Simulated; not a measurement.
# A two-dimensional sheet of GaSb of the honeycomb type: a line through an energy map, part 2 of 2

How does the energy of a two-dimensional sheet of GaSb of the honeycomb type (2 atoms in the cell) vary with lattice constant a of the sheet (both vectors scaled alike), at buckling: height of Ga1 above Sb2 = 0.453 Å?

DFT PBE+D3(BJ), scalar-relativistic, plane waves, PAW. The steps go on from the part before.

### 6 The run at (4.274 Å, 0.453 Å)

Contents of input.yaml:

```yaml
crystal:
  lattice:
    - [4.274, 0.0, 0.0]
    - [-2.137, 3.7013925758, 0.0]
    - [0.0, 0.0, 28.0]
  atoms:
    - { symbol: Ga, position: [0.3333333333, 0.6666666667, 0.5080892857] }
    - { symbol: Sb, position: [0.6666666667, 0.3333333333, 0.4919107143] }
  periodic: [true, true, false]
basis:
  ecutwfc: 420
kpoints:
  mp_grid: { grid: [9, 9, 1] }
hamiltonian:
  xc: pbe
  dispersion: d3bj
scf:
  occupations: { method: gaussian, width: 0.01 }
output:
  forces: true
  stress: true
  eigenvalues: true
```

The run is started by

```
dft run input.yaml --threads 1 --pin off --max-ram 3072MiB --backend cpu --events-out ev --progress --plain --runs-dir out
```

The program printed, cut to the lines that bear on the results:

```text
Warning: RAYON_NUM_THREADS=1 ignored (pool sized by the plan → 1); use --threads N
[...]
Pseudopotentials: kind: paw
Pseudopotential: Ga, paw, valence charge 13, recommended cutoff 420 eV (normal), Ga.paw
Pseudopotential: Sb, paw, valence charge 15, recommended cutoff 420 eV (normal), Sb.paw
Functional definition: PBE
[...]
Crystal: 2 atoms, lattice volume = 442.953 Å³
Basis set: ecut = 420 eV, 8655 PW (Γ), exchange–correlation on 60×60×384 points (8 copies of the dense FFT grid, shifted against one another)
Bands: 18, of which v1, the nominal top of the filled ones, is band 14 counted from 1 (13 counted from 0)
Symmetry: 6 space group operations
Space group: P3m1 (ITA 156), of the structure as read, at distance tolerance 7.6e-5 Å
k-points: 12 of 81 (time reversal used)
[...]
SCF iter   1: F=—  HF=-10267.236086 eV  |F-HF|=—  |Δ(HF+E_count)|=         —  Δρ=9.54e-4  dr2=6.91e-3  ethr=1.77e-3  ⟨swp⟩=12.1  Hψ=1662  notcnv=0
[...]
SCF iter   8: F=-10267.236488 eV  HF=-10267.236488 eV  |F-HF|=4.67e-8  |Δ(HF+E_count)|=   5.34e-7  Δρ=1.07e-6  dr2=4.05e-9  ethr=3.57e-10  ⟨swp⟩=12.8  Hψ=1310  notcnv=0
[...]
SCF converged after 8 iterations
Free energy (F): -10267.236488 eV
[...]
E sigma→0 (E₀):  -10267.236488 eV
Fermi energy:    -4.580106 eV
[...]
--- Forces (eV/Å), atoms counted from 1 ---
  atom   1  Ga    -0.00000000    -0.00000000     0.54225939
  atom   2  Sb    -0.00000000     0.00000000    -0.54225714
[...]
--- 2D stress c σ (N/m, compression-positive) ---
        2.016292       0.000000       0.000000
        0.000000       2.016292       0.000000
        0.000000       0.000000       0.000000
  P = ½ c Tr σ = 2.0163 N/m
--- Band table (eV; the first three rows and the last of 12) ---
  k-point 0: bands = ["-33.1967", "-33.1967", "-33.0958", "-33.0958", "-33.0952", "-19.7984", "-19.7385", "-19.7385", "-19.6986", "-19.6986", "-15.4074", "-7.2552", "-5.2925", "-5.2925", "-4.2378", "-1.5917", "-0.8046", "-0.8046"]
[...]
  ° read free of the cell's end (the report's vacuum.weakly_bound_levels)
```

It took 12 s on 1 thread of Arm Neoverse V1, shared host; peak memory 0.51 GiB.

Read from this run: gap on the mesh 0.68 eV (a mesh can miss band crossings, so it may be none).

### 7 Point (4.358 Å, 0.453 Å)

Changes to input.yaml since step 6:

```diff
@@ -2,4 +2,4 @@
   lattice:
-    - [4.274, 0.0, 0.0]
-    - [-2.137, 3.7013925758, 0.0]
+    - [4.358, 0.0, 0.0]
+    - [-2.179, 3.7741387097, 0.0]
     - [0.0, 0.0, 28.0]
```

The run is started by

```
dft run input.yaml --threads 1 --pin off --max-ram 3072MiB --backend cpu --events-out ev --progress --plain --runs-dir out
```

The program printed, cut to the lines that bear on the results:

```text
Warning: RAYON_NUM_THREADS=1 ignored (pool sized by the plan → 1); use --threads N
[...]
[... 4 set-up lines as earlier in the session ...]
[...]
Crystal: 2 atoms, lattice volume = 460.536 Å³
Basis set: ecut = 420 eV, 9075 PW (Γ), exchange–correlation on 60×60×384 points (8 copies of the dense FFT grid, shifted against one another)
Bands: 18, of which v1, the nominal top of the filled ones, is band 14 counted from 1 (13 counted from 0)
[... 1 set-up line as earlier in the session ...]
Space group: P3m1 (ITA 156), of the structure as read, at distance tolerance 7.7e-5 Å
k-points: 12 of 81 (time reversal used)
[...]
SCF converged after 8 iterations
an eigenvalue changed by more than its tolerance at an iteration that met the thresholds in force, so the SCF went on 1 time: the last check found none over its tolerance
Free energy (F): -10267.284947 eV
[...]
E sigma→0 (E₀):  -10267.284947 eV
Fermi energy:    -4.788249 eV
[...]
--- Forces (eV/Å), atoms counted from 1 ---
  atom   1  Ga     0.00000000    -0.00000000     0.44140803
  atom   2  Sb     0.00000000     0.00000000    -0.44140799
[...]
--- 2D stress c σ (N/m, compression-positive) ---
        0.523230       0.000000       0.000000
        0.000000       0.523230       0.000000
        0.000000       0.000000       0.000000
  P = ½ c Tr σ = 0.5232 N/m
--- Band table (eV; the first three rows and the last of 12) ---
  k-point 0: bands = ["-33.2210", "-33.2210", "-33.1224", "-33.1224", "-33.1174", "-19.8075", "-19.7463", "-19.7463", "-19.7137", "-19.7137", "-15.2108", "-7.1892", "-5.3882", "-5.3882", "-4.6432", "-1.5781", "-0.9599", "-0.9599"]
[...]
  ° read free of the cell's end (the report's vacuum.weakly_bound_levels)
```

Wall time 14 s (1 thread of Arm Neoverse V1, shared host); peak memory 0.52 GiB.

From the log: gap on the mesh 0.29 eV (a mesh can miss band crossings, so it may be none).

### 8 Point (4.442 Å, 0.453 Å)

Changes to input.yaml since step 7:

```diff
@@ -2,4 +2,4 @@
   lattice:
-    - [4.358, 0.0, 0.0]
-    - [-2.179, 3.7741387097, 0.0]
+    - [4.442, 0.0, 0.0]
+    - [-2.221, 3.8468848436, 0.0]
     - [0.0, 0.0, 28.0]
```

The run is started by

```
dft run input.yaml --threads 1 --pin off --max-ram 3072MiB --backend cpu --events-out ev --progress --plain --runs-dir out
```

The program printed, cut to the lines that bear on the results:

```text
Warning: RAYON_NUM_THREADS=1 ignored (pool sized by the plan → 1); use --threads N
[...]
[... 4 set-up lines as earlier in the session ...]
[...]
Crystal: 2 atoms, lattice volume = 478.460 Å³
Basis set: ecut = 420 eV, 9423 PW (Γ), exchange–correlation on 60×60×384 points (8 copies of the dense FFT grid, shifted against one another)
Bands: 18, of which v1, the nominal top of the filled ones, is band 14 counted from 1 (13 counted from 0)
[... 1 set-up line as earlier in the session ...]
Space group: P3m1 (ITA 156), of the structure as read, at distance tolerance 7.8e-5 Å
k-points: 12 of 81 (time reversal used)
[...]
SCF iter   1: F=—  HF=-10267.284881 eV  |F-HF|=—  |Δ(HF+E_count)|=         —  Δρ=9.93e-4  dr2=1.17e-2  ethr=1.77e-3  ⟨swp⟩=11.2  Hψ=1547  notcnv=0
[...]
SCF iter   8: F=-10267.282685 eV  HF=-10267.282685 eV  |F-HF|=5.74e-8  |Δ(HF+E_count)|=   2.75e-7  Δρ=1.16e-6  dr2=8.17e-9  ethr=3.57e-10  ⟨swp⟩=10.7  Hψ=1145  notcnv=0
[...]
SCF converged after 8 iterations
Free energy (F): -10267.282685 eV
[...]
E sigma→0 (E₀):  -10267.282615 eV
Entropy (-TS):   -0.000140 eV (-0.070 meV/atom)
Fermi energy:    -4.932847 eV
[...]
--- Forces (eV/Å), atoms counted from 1 ---
  atom   1  Ga     0.00000000     0.00000000     0.30818686
  atom   2  Sb    -0.00000000    -0.00000000    -0.30818085
[...]
--- 2D stress c σ (N/m, compression-positive) ---
       -0.444474       0.000000       0.000000
        0.000000      -0.444474       0.000000
        0.000000       0.000000       0.000000
  P = ½ c Tr σ = -0.4445 N/m
--- Band table (eV; the first three rows and the last of 12) ---
  k-point 0: bands = ["-33.2250", "-33.2250", "-33.1320", "-33.1320", "-33.1242", "-19.7680", "-19.7091", "-19.7091", "-19.6776", "-19.6776", "-14.9999", "-7.1417", "-5.4399", "-5.4399", "-4.9558", "-1.5616", "-1.0739", "-1.0739"]
[...]
  ° read free of the cell's end (the report's vacuum.weakly_bound_levels)
```

Wall time 11 s (1 thread of Arm Neoverse V1, shared host); peak memory 0.52 GiB.

This gives work function 4.76 eV (top face), 5.11 eV (bottom face).

### 9 Point (4.526 Å, 0.453 Å)

Changes to input.yaml since step 8:

```diff
@@ -2,4 +2,4 @@
   lattice:
-    - [4.442, 0.0, 0.0]
-    - [-2.221, 3.8468848436, 0.0]
+    - [4.526, 0.0, 0.0]
+    - [-2.263, 3.9196309775, 0.0]
     - [0.0, 0.0, 28.0]
```

The run is started by

```
dft run input.yaml --threads 1 --pin off --max-ram 3072MiB --backend cpu --events-out ev --progress --plain --runs-dir out
```

The program printed, cut to the lines that bear on the results:

```text
[...]
SCF converged after 8 iterations
Free energy (F): -10267.244967 eV
[...]
E sigma→0 (E₀):  -10267.244897 eV
Entropy (-TS):   -0.000139 eV (-0.070 meV/atom)
Fermi energy:    -4.935276 eV
[...]
--- Forces (eV/Å), atoms counted from 1 ---
  atom   1  Ga     0.00000000     0.00000000     0.25863321
  atom   2  Sb     0.00000000    -0.00000000    -0.25863205
[...]
--- 2D stress c σ (N/m, compression-positive) ---
       -1.363764       0.000000       0.000000
        0.000000      -1.363764       0.000000
        0.000000       0.000000       0.000000
  P = ½ c Tr σ = -1.3638 N/m
--- Band table (eV; the first three rows and the last of 12) ---
  k-point 0: bands = ["-33.2491", "-33.2491", "-33.1558", "-33.1558", "-33.1441", "-19.7807", "-19.7249", "-19.7249", "-19.6896", "-19.6896", "-14.8205", "-7.1422", "-5.5001", "-5.5001", "-5.2295", "-1.5556", "-1.1991", "-1.1991"]
[...]
  ° read free of the cell's end (the report's vacuum.weakly_bound_levels)
```

Wall time 12 s (1 thread of Arm Neoverse V1, shared host); peak memory 0.54 GiB.

This gives work function 4.76 eV (top face), 5.11 eV (bottom face).

### 10 Grid point (4.610 Å, 0.453 Å)

Changes to input.yaml since step 9:

```diff
@@ -2,4 +2,4 @@
   lattice:
-    - [4.526, 0.0, 0.0]
-    - [-2.263, 3.9196309775, 0.0]
+    - [4.61, 0.0, 0.0]
+    - [-2.305, 3.9923771114, 0.0]
     - [0.0, 0.0, 28.0]
```

The run is started by

```
dft run input.yaml --threads 1 --pin off --max-ram 3072MiB --backend cpu --events-out ev --progress --plain --runs-dir out
```

The program printed, cut to the lines that bear on the results:

```text
[...]
SCF converged after 8 iterations
Free energy (F): -10267.173290 eV
[...]
E sigma→0 (E₀):  -10267.173221 eV
Entropy (-TS):   -0.000139 eV (-0.070 meV/atom)
Fermi energy:    -4.933312 eV
[...]
--- Forces (eV/Å), atoms counted from 1 ---
  atom   1  Ga     0.00000000    -0.00000000     0.22818115
  atom   2  Sb     0.00000000     0.00000000    -0.22819254
[...]
--- 2D stress c σ (N/m, compression-positive) ---
       -2.055650       0.000000       0.000000
        0.000000      -2.055650       0.000000
        0.000000       0.000000       0.000000
  P = ½ c Tr σ = -2.0556 N/m
--- Band table (eV; the first three rows and the last of 12) ---
  k-point 0: bands = ["-33.2704", "-33.2704", "-33.1760", "-33.1760", "-33.1609", "-19.7919", "-19.7397", "-19.7397", "-19.6988", "-19.6988", "-14.6484", "-7.1862", "-5.5444", "-5.5444", "-5.4282", "-1.5542", "-1.3104", "-1.3104"]
[...]
  ° read free of the cell's end (the report's vacuum.weakly_bound_levels)
```

Wall time 13 s (1 thread of Arm Neoverse V1, shared host); peak memory 0.54 GiB.

Read from this run: work function 4.77 eV (top face), 5.10 eV (bottom face).

### 11 The line in numbers

The summary covers parts 1 to 2.

```
lattice constant a of the sheet (both vectors scaled alike) (Å)  step  energy (meV/atom)  slope (meV/atom per Å)  band gap on the k-mesh (eV)
                                                          4.023     3                317                   −2015                         1.45
                                                          4.106     4                176                   −1402                         1.45
                                                          4.190     5                 80                    −888                         1.13
                                                          4.274     6                 24                    −466                         0.68
                                                          4.358     7                  0                    −123                         0.29
                                                          4.442     8                1.1                     107                         0.00
                                                          4.526     9                 20                     334                         0.00
                                                          4.610    10                 56                     512                         0.00
```

Energies count from the lowest point of the line. Slopes come from the forces (and the stress, where the cell changes), not from differences of energies.

What this shows: The lowest point of the line is at 4.358 Å. A fit to energies and slopes at the lowest point and its two neighbours puts the minimum at 4.3924 Å, with a curvature of about 3300 meV/atom per Å². The highest point computed, at 4.023 Å, lies 317 meV/atom above the lowest. The gap on the mesh reads zero on part of the line; semilocal functionals close small gaps early. This is one cut through a surface in two coordinates; the map's lowest point lies off it. The gap on the mesh closes on part of the grid. These runs have no spin-orbit coupling; with Sb it would split and shift bands.
